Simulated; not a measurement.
# K3Ir: a trial structure relaxed

The task: take a trial cell of K3Ir to zero force and stress.

Computed with an electronic-structure code (DFT PBE, scalar-relativistic, plane waves, PAW, unless a step's input says otherwise).

## Step 1: The starting structure

It takes space group C2/m (No. 12, monoclinic). Conventional cell: a = 14.002 Å, b = 4.222 Å, c = 7.312 Å, α = 90.00°, β = 100.02°, γ = 90.00°. Around K (site symmetry m) lie 9 K at 4.22 Å and 3 Ir at 4.22 Å. Around K (site symmetry 2/m) lie 4 Ir at 4.22 Å and 8 K at 4.22 Å. Around Ir (site symmetry 2/m) lie 10 K at 4.22 Å and 2 Ir at 4.22 Å.

As a file:

```cif
data_structure
_symmetry_space_group_name_H-M 'P 1'
_symmetry_Int_Tables_number 1
_cell_length_a 7.3124
_cell_length_b 7.3124
_cell_length_c 7.3124
_cell_angle_alpha 99.594
_cell_angle_beta 99.594
_cell_angle_gamma 33.557
_cell_volume 212.84
loop_
_atom_site_label
_atom_site_type_symbol
_atom_site_fract_x
_atom_site_fract_y
_atom_site_fract_z
_atom_site_occupancy
K1 K 0.75000 0.75000 0.25000 1
K2 K 0.50000 0.50000 0.50000 1
K3 K 0.25000 0.25000 0.75000 1
Ir1 Ir 0.00000 0.00000 0.00000 1
```

A structure generator made this guess: ordered superstructure of fcc (C2/m, No. 12). The dimensions are guesses.

## Step 2: A first look at the guess

The input, input.yaml:

```yaml
crystal:
  lattice:
    - [7.00109915, -2.11091082, 0.0]
    - [7.00109915, 2.11091082, 0.0]
    - [-1.27292712, 0.0, 7.20076317]
  atoms:
    - { symbol: K, position: [0.75, 0.75, 0.25] }
    - { symbol: K, position: [0.5, 0.5, 0.5] }
    - { symbol: K, position: [0.25, 0.25, 0.75] }
    - { symbol: Ir, position: [0.0, 0.0, 0.0] }
basis:
  ecutwfc: 420
kpoints:
  mp_grid: { grid: [4, 4, 4] }
hamiltonian:
  xc: pbe
scf:
  occupations: { method: gaussian, width: 0.1 }
  lower_state_search: "off"
output:
  forces: true
  stress: true
  eigenvalues: true
```

Run with:

```bash
$ dft run input.yaml --threads 1 --pin off --max-ram 2560MiB --backend cpu --events-out ev --progress --plain --runs-dir out
```

Log, cut to the lines that bear on the results:

```text
[...]
SCF converged after 11 iterations
Free energy (F): -16544.133882 eV
[...]
E sigma→0 (E₀):  -16544.110603 eV
Entropy (-TS):   -0.046557 eV (-11.639 meV/atom)
Fermi energy:    3.014591 eV
[...]
--- Forces (eV/Å), atoms counted from 1 ---
  atom   1  K     -0.20914513     0.00000000    -0.52960009
  atom   2  K      0.00000000     0.00000000     0.00000000
  atom   3  K      0.20914513    -0.00000000     0.52960009
  atom   4  Ir     0.00000000     0.00000000     0.00000000
[...]
--- Stress (GPa, compression-positive) ---
       -2.719985      -0.000000       0.087688
       -0.000000      -1.566053       0.000000
        0.087688       0.000000      -2.459309
  P = ⅓ Tr σ = -2.2484 GPa (-22.484 kbar)
--- Band table (eV; the first three rows and the last of 24) ---
  k-point 0: bands = ["-86.9581", "-44.0294", "-43.7933", "-43.7880", "-28.8473", "-28.8362", "-28.7031", "-12.4309", "-12.3449", "-12.3233", "-12.2896", "-12.2840", "-12.2637", "-12.2068", "-12.1530", "-12.0899", "0.4633", "2.2900", "2.6533", "2.7815", "2.9751", "2.9911", "3.0784", [...]
[...]
```

Wall time 4.8 s (1 thread of Intel Xeon 6975P-C (Granite Rapids), shared host); peak memory 0.52 GiB.

From the probe: pressure -2.2 GPa, largest force 0.57 eV/Å, gap on this mesh none (metal). A guess like this is first relaxed loosely on the coarse mesh.

(Part 1 of 4 ends here.)
